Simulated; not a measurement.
# TaSiSe: from a guess to a relaxed structure, part 3 of 4

Where does this trial cell of TaSiSe go when cell and atoms are let free?

DFT PBE, scalar-relativistic, plane waves, PAW.

## Step 6: Relaxation on the finer mesh

The end of the coarse run is the new start.

File input.yaml:

```yaml
crystal:
  lattice:
    - [3.1467617389, 0.0, 0.0]
    - [-1.5733808695, 2.7305124633, 0.0]
    - [0.0, 0.0, 30.24077656]
  atoms:
    - { symbol: Ta, position: [-0.0013097269, -0.0026194539, 0.2949390228] }
    - { symbol: Si, position: [0.6679661673, 0.3359323345, 0.3645564787] }
    - { symbol: Se, position: [0.6653435497, 0.3306870994, 0.235124382] }
  periodic: [true, true, false]
basis:
  ecutwfc: 420
kpoints:
  mp_grid: { grid: [16, 16, 1] }
hamiltonian:
  xc: pbe
scf:
  occupations: { method: gaussian, width: 0.1 }
output:
  forces: true
  stress: true
  eigenvalues: true
  write_density: true
  write_potential: true
  elf: true
  volumetric_format: npy
relax:
  adjacent_minimum: "off"
  f_tol: 0.01
  max_steps: 80
  cell: { stress_2d_tol: 0.02 }
```

The run is started by

```bash
dft run input.yaml --threads 1 --pin off --max-ram 2560MiB --backend cpu --events-out ev --progress --plain --runs-dir out
```

The program printed:

```text
Warning: crystal.periodic: the lattice vector that does not repeat stood 0.000° off the slab's normal, 30.241 Å along it as the deck builds it. The run solves the slab on a vector along the normal, 31.628 Å long, with every atom where it was (on the deck's vector they left 26.33 Å outside them, and the widest stretch free of ions among them is 2.11 Å). A fractional position that the run reports is one of the run's cell, which starts as this one, and not of the deck's: it goes into a deck with that cell's vectors. The slab on that cell runs as it stands in a deck that lists each atom with its symbol and moment, types crystal.periodic and leaves out crystal.checkpoint, crystal.saddle_side, crystal.structure_sha256, crystal.space_group, crystal.setting, crystal.reduce_to_primitive, crystal.supercell, crystal.defects and each atom's wyckoff. Where those keys changed the vectors of the plane, lay the indices of each lattice_plane and lattice_line anew on these rows. Along the normal they count this vector already. An outside_sphere can name other atoms there (type this run's as sites). In the order of the run's atom list the slab is: crystal.lattice: [[3.1467617389, 0.0, 0.0], [-1.5733808695, 2.7305124633, 0.0], [0.0, -0.0, 31.628254231994028]]; position: [-0.0013097269, -0.0026194539, 0.28200054994806556]; position: [0.6679661673000001, 0.33593233450000004, 0.34856400656837816]; position: [0.6653435497, 0.3306870994, 0.22480987561676777];
Warning: RAYON_NUM_THREADS=1 ignored (pool sized by the plan → 1); use --threads N
crystal.periodic: the lattice vector that does not repeat stood 0.000° off the slab's normal, 30.241 Å along it as the deck builds it. The run solves the slab on a vector along the normal, 31.628 Å long, with every atom where it was (on the deck's vector they left 26.33 Å outside them, and the widest stretch free of ions among them is 2.11 Å). A fractional position that the run reports is one of the run's cell, which starts as this one, and not of the deck's: it goes into a deck with that cell's vectors. The slab on that cell runs as it stands in a deck that lists each atom with its symbol and moment, types crystal.periodic and leaves out crystal.checkpoint, crystal.saddle_side, crystal.structure_sha256, crystal.space_group, crystal.setting, crystal.reduce_to_primitive, crystal.supercell, crystal.defects and each atom's wyckoff. Where those keys changed the vectors of the plane, lay the indices of each lattice_plane and lattice_line anew on these rows. Along the normal they count this vector already. An outside_sphere can name other atoms there (type this run's as sites). In the order of the run's atom list the slab is: crystal.lattice: [[3.1467617389, 0.0, 0.0], [-1.5733808695, 2.7305124633, 0.0], [0.0, -0.0, 31.628254231994028]]; position: [-0.0013097269, -0.0026194539, 0.28200054994806556]; position: [0.6679661673000001, 0.33593233450000004, 0.34856400656837816]; position: [0.6653435497, 0.3306870994, 0.22480987561676777];
Engine: dft, aarch64-unknown-linux-gnu
Pseudopotentials: kind: paw
Pseudopotential: Ta, paw, valence charge 13, recommended cutoff 420 eV (normal), Ta.paw
Pseudopotential: Si, paw, valence charge 4, recommended cutoff 420 eV (normal), Si.paw
Pseudopotential: Se, paw, valence charge 16, recommended cutoff 420 eV (normal), Se.paw
Functional definition: PBE
  parameter kappa = 0.804
  parameter beta = 0.06672455060314922
  exchange = pbe_x(kappa = kappa, mu = beta*pi^2/3)
  correlation = pbe_c(beta = beta)
Crystal: 3 atoms, lattice volume = 271.759 Å³
Basis set: ecut = 420 eV, 5265 PW (Γ), exchange–correlation on 48×48×432 points (8 copies of the dense FFT grid, shifted against one another)
Bands: 21, of which v1, the nominal top of the filled ones, is band 17 counted from 1 (16 counted from 0)
Symmetry: 2 space group operations
Space group: Cm (ITA 8), of the structure as read, at distance tolerance 6.5e-5 Å
k-points: 73 of 256 (time reversal used)
Non-local potential: Ta, projectors of the file, l = 0: 3, l = 1: 2, l = 2: 2, l = 3: 1
Non-local potential: Si, projectors of the file, l = 0: 2, l = 1: 2, l = 2: 2
Non-local potential: Se, projectors of the file, l = 0: 2, l = 1: 2, l = 2: 3, l = 3: 1
PAW form: soft (Blöchl's): semilocal exchange-correlation on the pseudo side does not see the compensation charge
PAW one-centre angular grid: Ta, 590 points (default); XC on 64 Gauss nodes
PAW one-centre angular grid: Si, 110 points (default); XC on 64 Gauss nodes
PAW one-centre angular grid: Se, 590 points (default); XC on 64 Gauss nodes
Initial density: superposition of atomic densities (neutral atoms: chi_scale 0, normalization atom), corrected by the library's trained network
Initial wavefunctions: pseudopotential atomic-orbital guess
Functional: x = pbe(κ = 0.804, μ = 0.2195149727645171), c = pbe(β = 0.06672455060314922)
SCF iter   1: F=—  HF=-16037.251606 eV  |F-HF|=—  |Δ(HF+E_count)|=         —  Δρ=5.85e-3  dr2=1.32e0  ethr=1.77e-3  ⟨swp⟩=12.9  Hψ=11655  notcnv=0
preconditioner: auto → LDOS  [metal: Δε(μ)=0.047 eV  Ē_g=7.515 eV  σ=0.100 eV  W_gap=0.26  n_scr=18 (ndim 8)  ℏωp=8.7 eV  f_vac=0.746  D(μ)=2.97/eV (n_scr^D=14)  β→1.0]
SCF iter   2: F=—  HF=-16037.305920 eV  |F-HF|=—  |Δ(HF+E_count)|=   5.43e-2  Δρ=8.59e-3  dr2=1.83e0  ethr=1.77e-3  ⟨swp⟩=4.9  Hψ=3657  notcnv=0  defer=7
SCF iter   3: F=—  HF=-16037.156773 eV  |F-HF|=—  |Δ(HF+E_count)|=   1.49e-1  Δρ=2.68e-3  dr2=1.23e-1  ethr=1.77e-3  ⟨swp⟩=2.4  Hψ=2479  notcnv=0  defer=7
SCF iter   4: F=—  HF=-16037.147703 eV  |F-HF|=—  |Δ(HF+E_count)|=   9.07e-3  Δρ=7.07e-4  dr2=3.01e-3  ethr=3.74e-4  ⟨swp⟩=2.8  Hψ=2835  notcnv=0  defer=7
SCF iter   5: F=—  HF=-16037.147303 eV  |F-HF|=—  |Δ(HF+E_count)|=   4.00e-4  Δρ=2.83e-4  dr2=3.77e-4  ethr=9.12e-6  ⟨swp⟩=3.6  Hψ=3223  notcnv=0  defer=7
SCF iter   6: F=—  HF=-16037.147265 eV  |F-HF|=—  |Δ(HF+E_count)|=   3.74e-5  Δρ=1.23e-4  dr2=1.96e-4  ethr=1.14e-6  ⟨swp⟩=3.1  Hψ=3191  notcnv=0  defer=7
SCF iter   7: F=—  HF=-16037.147239 eV  |F-HF|=—  |Δ(HF+E_count)|=   2.59e-5  Δρ=6.92e-5  dr2=6.10e-5  ethr=5.94e-7  ⟨swp⟩=3.1  Hψ=3295  notcnv=0  defer=7
SCF iter   8: F=—  HF=-16037.147258 eV  |F-HF|=—  |Δ(HF+E_count)|=   1.90e-5  Δρ=4.77e-5  dr2=8.80e-6  ethr=1.85e-7  ⟨swp⟩=3.3  Hψ=2932  notcnv=0  defer=7
SCF iter   9: F=—  HF=-16037.147257 eV  |F-HF|=—  |Δ(HF+E_count)|=   1.68e-6  Δρ=6.98e-6  dr2=5.78e-7  ethr=2.67e-8  ⟨swp⟩=3.4  Hψ=2868  notcnv=0  defer=7
SCF iter  10: F=-16037.147257 eV  HF=-16037.147257 eV  |F-HF|=4.16e-8  |Δ(HF+E_count)|=   2.31e-7  Δρ=1.96e-6  dr2=1.83e-8  ethr=3.03e-10  ⟨swp⟩=22.4  Hψ=17307  notcnv=0
SCF 1 converged in 10 iterations: F = -16037.147257 eV  dr2 = 1.83e-8
  Residual-converged pass: ⟨swp⟩=1.0  Hψ=1828  notcnv=0  max |occ|·‖R‖ = 7.1e-9 eV (tolerance 1.0e-8 eV)  dr2=1.83e-8  dr2_onsite=6.28e-10  max |Δocc| = 1.8e-10
relax step   1: F+E_penalty+E_count = -16037.14725708 eV  Δ(F+E_penalty+E_count) = +0.000e0 eV  max|allowed force component| = 1.225e-1 eV/Å  Δτ_max = 0.0000 Å  P = +0.188 N/m  Ω = 271.759 Å³  fix = [c, alpha, beta]  reactions: c +0.000 N/m; alpha -0.000 N/m/rad  (10 SCF iters, dr2 threshold 1.00e-7 eV, accepted)
Crystal: 3 atoms, lattice volume = 272.798 Å³
Initial density: handed on by an earlier stage of this run
Initial wavefunctions: those handed on with the density
iter 1 solved again at ethr=1.13e-5 eV; its pass at ethr=3.10e-3 eV (dr2=3.72e-3 eV) is discarded
SCF iter   1: F=—  HF=-16037.148164 eV  |F-HF|=—  |Δ(HF+E_count)|=         —  Δρ=4.51e-4  dr2=3.79e-3  ethr=1.13e-5  ⟨swp⟩=3.4  Hψ=11877  notcnv=0
preconditioner: auto → LDOS  [metal: Δε(μ)=0.025 eV  Ē_g=7.368 eV  σ=0.100 eV  W_gap=0.14  n_scr=18 (ndim 8)  ℏωp=8.7 eV  f_vac=0.746  D(μ)=2.69/eV (n_scr^D=12)  β→1.0]
SCF iter   2: F=—  HF=-16037.147900 eV  |F-HF|=—  |Δ(HF+E_count)|=   2.63e-4  Δρ=3.06e-4  dr2=8.69e-4  ethr=1.13e-5  ⟨swp⟩=2.5  Hψ=2340  notcnv=0
SCF iter   3: F=—  HF=-16037.147810 eV  |F-HF|=—  |Δ(HF+E_count)|=   9.04e-5  Δρ=8.32e-5  dr2=1.23e-4  ethr=2.63e-6  ⟨swp⟩=3.3  Hψ=2718  notcnv=0
SCF iter   4: F=—  HF=-16037.147829 eV  |F-HF|=—  |Δ(HF+E_count)|=   1.92e-5  Δρ=4.39e-5  dr2=5.59e-5  ethr=3.74e-7  ⟨swp⟩=2.8  Hψ=2279  notcnv=0
SCF iter   5: F=—  HF=-16037.147828 eV  |F-HF|=—  |Δ(HF+E_count)|=   1.53e-6  Δρ=2.47e-5  dr2=7.06e-6  ethr=1.69e-7  ⟨swp⟩=1.9  Hψ=1802  notcnv=0
SCF iter   6: F=—  HF=-16037.147829 eV  |F-HF|=—  |Δ(HF+E_count)|=   7.97e-7  Δρ=9.14e-6  dr2=1.13e-6  ethr=2.14e-8  ⟨swp⟩=3.1  Hψ=2500  notcnv=0
SCF iter   7: F=—  HF=-16037.147829 eV  |F-HF|=—  |Δ(HF+E_count)|=   3.36e-7  Δρ=4.08e-6  dr2=3.37e-7  ethr=9.09e-10  ⟨swp⟩=21.9  Hψ=18698  notcnv=0
SCF iter   8: F=-16037.147829 eV  HF=-16037.147829 eV  |F-HF|=9.12e-9  |Δ(HF+E_count)|=   8.68e-8  Δρ=1.34e-6  dr2=2.55e-8  ethr=9.09e-10  ⟨swp⟩=14.8  Hψ=13140  notcnv=0
SCF 2 converged in 8 iterations: F = -16037.147829 eV  dr2 = 2.55e-8
relax step   2: F+E_penalty+E_count = -16037.14782905 eV  Δ(F+E_penalty+E_count) = -5.720e-4 eV  max|allowed force component| = 7.122e-2 eV/Å  Δτ_max = 0.0145 Å  P = +0.026 N/m  Ω = 272.798 Å³  energy of the carried Pulay correction = -4.216e-5 eV  fix = [c, alpha, beta]  reactions: c +0.000 N/m; alpha -0.000 N/m/rad  (8 SCF iters, dr2 threshold 3.00e-7 eV, accepted)
Crystal: 3 atoms, lattice volume = 272.836 Å³
iter 1 solved again at ethr=1.89e-6 eV; its pass at ethr=3.10e-3 eV (dr2=6.25e-4 eV) is discarded
SCF iter   1: F=—  HF=-16037.148061 eV  |F-HF|=—  |Δ(HF+E_count)|=         —  Δρ=1.64e-4  dr2=6.19e-4  ethr=1.89e-6  ⟨swp⟩=2.2  Hψ=10744  notcnv=0
preconditioner: auto → LDOS  [metal: Δε(μ)=0.027 eV  Ē_g=7.374 eV  σ=0.100 eV  W_gap=0.15  n_scr=18 (ndim 8)  ℏωp=8.7 eV  f_vac=0.745  D(μ)=2.68/eV (n_scr^D=12)  β→1.0]
SCF iter   2: F=—  HF=-16037.148031 eV  |F-HF|=—  |Δ(HF+E_count)|=   3.00e-5  Δρ=1.52e-4  dr2=4.79e-4  ethr=1.88e-6  ⟨swp⟩=3.0  Hψ=2303  notcnv=0
SCF iter   3: F=—  HF=-16037.148003 eV  |F-HF|=—  |Δ(HF+E_count)|=   2.80e-5  Δρ=4.02e-5  dr2=3.72e-5  ethr=1.45e-6  ⟨swp⟩=2.7  Hψ=2194  notcnv=0
SCF iter   4: F=—  HF=-16037.148026 eV  |F-HF|=—  |Δ(HF+E_count)|=   2.34e-5  Δρ=1.58e-5  dr2=2.67e-6  ethr=1.13e-7  ⟨swp⟩=3.8  Hψ=2850  notcnv=0
SCF iter   5: F=-16037.148026 eV  HF=-16037.148026 eV  |F-HF|=9.17e-8  |Δ(HF+E_count)|=   3.34e-7  Δρ=6.15e-6  dr2=2.07e-7  ethr=9.09e-10  ⟨swp⟩=20.1  Hψ=19582  notcnv=0
SCF 3 converged in 5 iterations: F = -16037.148026 eV  dr2 = 2.07e-7
relax step   3: F+E_penalty+E_count = -16037.14802574 eV  Δ(F+E_penalty+E_count) = -1.967e-4 eV  max|allowed force component| = 6.493e-3 eV/Å  Δτ_max = 0.0044 Å  P = -0.025 N/m  Ω = 272.836 Å³  energy of the carried Pulay correction = -4.368e-5 eV  fix = [c, alpha, beta]  reactions: c -0.000 N/m; alpha +0.000 N/m/rad  (5 SCF iters, dr2 threshold 3.00e-7 eV, accepted)
[... 11 lines left out ...]
relax step   4: F+E_penalty+E_count = -16037.14803803 eV  Δ(F+E_penalty+E_count) = -1.230e-5 eV  max|allowed force component| = 2.431e-3 eV/Å  Δτ_max = 0.0008 Å  P = +0.005 N/m  Ω = 272.694 Å³  energy of the carried Pulay correction = -3.796e-5 eV  fix = [c, alpha, beta]  reactions: c +0.000 N/m; alpha -0.000 N/m/rad  (7 SCF iters, dr2 threshold 1.56e-9 eV, accepted)
[... 13 lines left out ...]
relax step   5: F+E_penalty+E_count = -16037.14804319 eV  Δ(F+E_penalty+E_count) = -5.153e-6 eV  max|allowed force component| = 2.534e-3 eV/Å  Δτ_max = 0.0010 Å  P = +0.008 N/m  Ω = 272.695 Å³  energy of the carried Pulay correction = -3.796e-5 eV  fix = [c, alpha, beta]  reactions: c +0.000 N/m; alpha -0.000 N/m/rad  (9 SCF iters, accepted)
[... 12 lines left out ...]
relax step   6: F+E_penalty+E_count = -16037.14804894 eV  Δ(F+E_penalty+E_count) = -5.757e-6 eV  max|allowed force component| = 2.733e-3 eV/Å  Δτ_max = 0.0011 Å  P = +0.008 N/m  Ω = 272.694 Å³  energy of the carried Pulay correction = -3.795e-5 eV  fix = [c, alpha, beta]  reactions: c +0.000 N/m; alpha -0.000 N/m/rad  (9 SCF iters, accepted)
Initial wavefunctions: pseudopotential atomic-orbital guess (no wavefunctions were taken with the density)
iter 1 solved again at ethr=6.16e-8 eV; its pass at ethr=3.10e-3 eV (dr2=2.03e-5 eV) is discarded
SCF iter   1: F=—  HF=-16037.146746 eV  |F-HF|=—  |Δ(HF+E_count)|=         —  Δρ=5.90e-5  dr2=2.00e-7  ethr=6.16e-8  ⟨swp⟩=6.6  Hψ=19401  notcnv=0
preconditioner: auto → LDOS  [metal: Δε(μ)=0.035 eV  Ē_g=7.372 eV  σ=0.100 eV  W_gap=0.19  n_scr=18 (ndim 8)  ℏωp=8.7 eV  f_vac=0.745  D(μ)=2.68/eV (n_scr^D=12)  β→1.0]
SCF iter   2: F=—  HF=-16037.148089 eV  |F-HF|=—  |Δ(HF+E_count)|=   1.34e-3  Δρ=1.06e-6  dr2=1.07e-8  ethr=6.05e-10  ⟨swp⟩=4.9  Hψ=4083  notcnv=0
SCF iter   3: F=—  HF=-16037.148089 eV  |F-HF|=—  |Δ(HF+E_count)|=   2.31e-8  Δρ=1.28e-6  dr2=2.79e-8  ethr=3.24e-11  ⟨swp⟩=4.2  Hψ=3912  notcnv=0
SCF iter   4: F=—  HF=-16037.148089 eV  |F-HF|=—  |Δ(HF+E_count)|=   2.47e-8  Δρ=1.58e-7  dr2=3.58e-10  ethr=3.24e-11  ⟨swp⟩=2.8  Hψ=2377  notcnv=0
SCF iter   5: F=—  HF=-16037.148089 eV  |F-HF|=—  |Δ(HF+E_count)|=   1.00e-9  Δρ=8.09e-8  dr2=9.04e-11  ethr=1.08e-12  ⟨swp⟩=3.6  Hψ=3464  notcnv=0
SCF iter   6: F=—  HF=-16037.148089 eV  |F-HF|=—  |Δ(HF+E_count)|=  3.82e-10  Δρ=2.93e-8  dr2=2.13e-11  ethr=1.00e-12  ⟨swp⟩=1.6  Hψ=1840  notcnv=0
SCF iter   7: F=—  HF=-16037.148089 eV  |F-HF|=—  |Δ(HF+E_count)|=   1.46e-9  Δρ=1.21e-8  dr2=2.73e-12  ethr=1.00e-12  ⟨swp⟩=1.6  Hψ=1730  notcnv=0
SCF iter   8: F=-16037.148089 eV  HF=-16037.148089 eV  |F-HF|=7.46e-11  |Δ(HF+E_count)|=  1.07e-10  Δρ=5.39e-9  dr2=3.03e-13  ethr=1.00e-12  ⟨swp⟩=15.5  Hψ=11199  notcnv=0
SCF 7 converged in 8 iterations: F = -16037.148089 eV  dr2 = 3.03e-13
relax step   7: F+E_penalty+E_count = -16037.14808888 eV  Δ(F+E_penalty+E_count) = -3.994e-5 eV  max|allowed force component| = 2.734e-3 eV/Å  Δτ_max = 0.0000 Å  P = +0.009 N/m  Ω = 272.694 Å³  fix = [c, alpha, beta]  reactions: c +0.000 N/m; alpha -0.000 N/m/rad  stress off target by 1.81e-2 N/m on what of the cell is left free  SCF on the basis re-selected at this cell (its energy is not comparable with the rows above)  (8 SCF iters)
basis re-selected at this cell: Δ(F+E_penalty+E_count) = -3.994e-5 eV, ΔP = +0.001 N/m vs the last step (what re-selecting the basis moved, of the pressure what is left beyond the Pulay correction that the steps carried, after the strain that the cell walked since its last selection, with what the two solves' SCF thresholds leave and, on support functions, any second-order correction that the steps lacked; it is no measure of the basis error at this ecutwfc). This SCF's stress stands 1.81e-2 N/m from its target on what of the cell is left free (relax.cell.stress_2d_tol is 2.00e-2 N/m) and its largest allowed force component is 2.73e-3 eV/Å (relax.f_tol is 1.00e-2 eV/Å): within both
SCF converged after 8 iterations
Free energy (F): -16037.148089 eV
Harris-Foulkes:  -16037.148089 eV  (|F-HF|=7.46e-11)
Internal energy: -16037.134709 eV  (E = F + TS)
E sigma→0 (E₀):  -16037.141399 eV
Entropy (-TS):   -0.013380 eV (-4.460 meV/atom)
Fermi energy:    -5.102820 eV
--- Per-component energies (eV) ---
  E_band       = -1054.652599
  E_kinetic    = 522.896154
  E_local      = -75194.931679  (includes V_loc(G=0)·N_el)
  E_nonlocal   = -555.291850
  E_hartree    = 37208.408671
  E_xc         = -377.323539
  E_vxc        = -348.142162  (∫ρ·V_xc dr)
  E_paw        = -10819.989251  (= ΣΔE_a)
  E_vpaw       = 103.999922  (= ΣTr[D̂ρ^β])
  E_aug_tail   = -0.000426  (compensation charges beyond the density's cutoff)
  E_ewald      = 33179.097210
  E_smearing   = -0.013380  (= −TS)
  E_closure    = -0.000000  (closes the sum)
  Σ components = -16037.148089   (vs F -16037.148089, Δ=0.00e0)
--- Forces (eV/Å), atoms counted from 1 ---
  atom   1  Ta     0.00000000    -0.00221999    -0.00177821
  atom   2  Si    -0.00000000     0.00273425    -0.00006397
  atom   3  Se     0.00000000    -0.00051426     0.00184235
  max |Σ_I F_I| component: 1.69e-7 eV/Å
--- 2D stress c σ (N/m, compression-positive) ---
       -0.000344      -0.000000       0.000000
       -0.000000       0.018110      -0.000000
        0.000000      -0.000000       0.000000
  P = ½ c Tr σ = 0.0089 N/m
--- Band table (eV; the first three rows and the last of 73) ---
  k-point 0: bands = ["-72.8629", "-52.6836", "-52.6834", "-52.6439", "-52.6435", "-52.6297", "-39.4537", "-39.1730", "-39.1676", "-19.6530", "-14.6697", "-10.8811", "-7.0693", "-5.8862", "-5.8432", "-5.7085", "-3.8844", "-3.8303", "-1.2458 (-1.2458°)", "-1.2111", "-0.6499"]
  k-point 1: bands = ["-72.8618", "-52.6836", "-52.6832", "-52.6440", "-52.6436", "-52.6296", "-39.4504", "-39.1918", "-39.1718", "-19.5957", "-14.6000", "-10.7896", "-7.1127", "-6.0794", "-5.8093", "-5.6639", "-4.0292", "-3.9043", "-1.4925 (-1.4925°)", "-1.1748", "-0.5199"]
  k-point 2: bands = ["-72.8588", "-52.6836", "-52.6824", "-52.6443", "-52.6436", "-52.6292", "-39.4409", "-39.2447", "-39.1840", "-19.4282", "-14.3933", "-10.5263", "-7.3024", "-6.5177", "-5.7554", "-5.5723", "-4.4124", "-4.0230", "-1.8977", "-1.1329", "-0.2904"]
  k-point 72: bands = ["-72.8342", "-52.6818", "-52.6781", "-52.6459", "-52.6452", "-52.6261", "-39.5606", "-39.3767", "-39.3632", "-17.6987", "-11.7281", "-10.2069", "-8.6164", "-8.2295", "-7.6927", "-6.6052", "-5.2984", "-4.5228", "-2.4902", "-1.8879", "-0.1510"]
  ° read free of the cell's end (the report's vacuum.weakly_bound_levels)
--- Relaxed structure (6 steps of the walk, 6 accepted, 1 SCFs on fresh bases) ---
  F+E_penalty+E_count = -16037.14808888 eV   max|allowed force component| = 2.734e-3 eV/Å   (the final SCF, on the basis selected at the relaxed cell)
  cell:  # Å, volume = 272.6942 Å³
    - [3.1499471753499813, 2.8840266526933184e-11, 4.539283027115143e-82]
    - [-1.5749735877000512, 2.7371424788003473, 2.9630568385833536e-82]
    - [4.562455296059812e-81, 6.061174084588182e-81, 31.628254231994028]
  atoms:
    - { symbol: Ta, position: [-0.0016979890764583412, -0.0033959781529167487, 0.2821942926744256] }
    - { symbol: Si, position: [0.668513458820662, 0.33702691764132425, 0.34825264054912897] }
    - { symbol: Se, position: [0.665184520255796, 0.33036904051159227, 0.22492749890965685] }
```

Wall time 5.2 min (1 thread of Arm Neoverse V2, shared host); peak memory 0.72 GiB.

Relaxation path:

```
step  energy from step 1 (eV/cell)  largest force component (eV/Å)  area (Å²)
   1                        0.0000                          0.1225      8.592
   2                       -0.0006                          0.0712      8.625
   3                       -0.0008                          0.0065      8.626
   4                       -0.0008                          0.0024      8.622
   5                       -0.0008                          0.0025      8.622
   6                       -0.0008                          0.0027      8.622
   7                       -0.0008                          0.0027      8.622
```

Step 1 is the start. The plane-wave basis is chosen anew at step 7, where the geometry repeats and the energy can jump. The program itself set the box along c to 31.6 Å, to cut off the images.

|  | before | after |
| --- | --- | --- |
| a (Å) | 3.147 | 3.150 |
| b (Å) | 3.151 | 3.158 |
| γ (°) | 120.0 | 119.9 |
| area (Å²/atom) | 2.86 | 2.87 |
| thickness between outermost nuclei (Å) | 3.91 | 3.90 |
| shortest distance (Å) | 2.564 | 2.568 |
| layer group | cm11 (No. 13) | cm11 (No. 13) |

The maps below are laid out on this run's own conventional cell (a, b, c = 5.474, 3.150, 31.628 Å).

Density in a lattice plane of the grid's cell (edges 5.47 and 31.63 Å, at 0.000 of the third edge), which holds Ta and Si and Se.

Ten even steps from '0' (0.00 e/Å³) to '9' (3.81 e/Å³):
```
000000
000000
000000
000000
000000
000000
000000
000000
000000
000000
000000
000000
000000
910001
100121
000020
000000
000000
000000
000000
```
Columns run along the first of these edges and rows up along the second, over one cell in 6 and 20 even steps from the bottom left corner. Atoms in the plane (fractional): Ta at (1.00, 0.28), Si at (0.67, 0.35), Se at (0.67, 0.22).

ELF in the same plane.

Ten even steps from ' ' (0.00) to '@' (0.91):
```
            
            
            
            
            
            
            
            
            
            
            
      ==@@++
====..##%%%%
%%::++++**::
::....####**
      %%@@%%
        ::  
            
            
            
```
Columns run along the first of these edges and rows up along the second, over one cell in 6 and 20 even steps from the bottom left corner. Atoms in the plane (fractional): Ta at (1.00, 0.28), Si at (0.67, 0.35), Se at (0.67, 0.22).

Both are smooth fields of the valence electrons: close to the nuclei they are not physical.

Maxima of ELF outside the ion cores: 0.97 beside Si, off the lines to its neighbours, 1.1 Å from Si; 0.89 beside Se, off the lines to its neighbours, 1.0 Å from Se; 0.78 on the Se–Ta line, 0.9 Å from Se.

[end of part 3 of 4]
